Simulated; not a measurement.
CH₅BFNSi, SMILES FC1NB[SiH2]1: vertical energies of changing the electron count, run with the program's Python interface.

The script, `run_ip.py`:
```python
# -*- coding: utf-8 -*-
import dft as az


def single_point(molecule, charge=0, unpaired=0):
    calc = (
        molecule.calculation()
        .basis(gaussian="def2-SVP")
        .functional("HF")
    )
    if charge:
        calc = calc.charge(charge)
    if unpaired:
        calc = calc.spin("collinear", total=unpaired)
    report = calc.run(threads=1, backend="cpu").report
    if report["published_state_doubts"]:
        print("  doubts:", report["published_state_doubts"])
    return report["free_energy_ev"]

GEOMETRY = """
F     0.07530   -0.56580    2.08880
C     0.53370   -0.14870    0.84750
N     0.36310   -1.22700   -0.12430
B    -0.49880   -0.55750   -1.12890
Si   -0.56240    1.01760   -0.00170
H     1.58350    0.24030    0.92580
H     1.33430   -1.36400   -0.60160
H    -1.03010   -0.86550   -2.15660
H    -1.84610    1.25630    0.73870
H     0.13070    2.16290   -0.58460
"""

mol = az.Crystal.molecule()
for line in GEOMETRY.strip().splitlines():
    symbol, *xyz = line.split()
    mol = mol.atom(symbol, [float(v) for v in xyz])

parent = single_point(mol, 0, 0)
cation = single_point(mol, 1, 1)
print(f"E(N)   = {parent:.5f} eV")
print(f"E(N-1) = {cation:.5f} eV  (1 unpaired)")
print(f"vertical ionisation energy {cation - parent:.3f} eV")
```

What does it cost to change the electron count at this fixed geometry?

At this unrelaxed geometry removing an electron costs 8.81 eV.

The run itself:

Output of `python run_ip.py`:
```text
E(N)   = -13821.99051 eV
E(N-1) = -13813.18191 eV  (1 unpaired)
vertical ionisation energy 8.809 eV
```

Caveats:
- Total energies depend on the basis set; only differences at equal settings carry meaning.
- The geometry is a force-field or estimated start, not a minimum of this method, and the basis set is short of its limit. All parts are taken at fixed geometry, without zero-point energy. At an unrelaxed start these energies can be a whole eV from those at the minimum, and a small affinity can change sign.
- The expectation value of S² is noticeably off S(S+1) in at least one run, so that state is spin-contaminated.
- Hartree-Fock leaves correlation out, so bond, atomisation and ionisation energies come out well too low.
- Finished in 9.5 s on 1 thread of Arm Neoverse V1 (shared host), peak memory 0.29 GiB.

(A comment or docstring line of the script was reworded after the run, the code is as it ran; lines on the test bed's own set-up are left out of the output.)
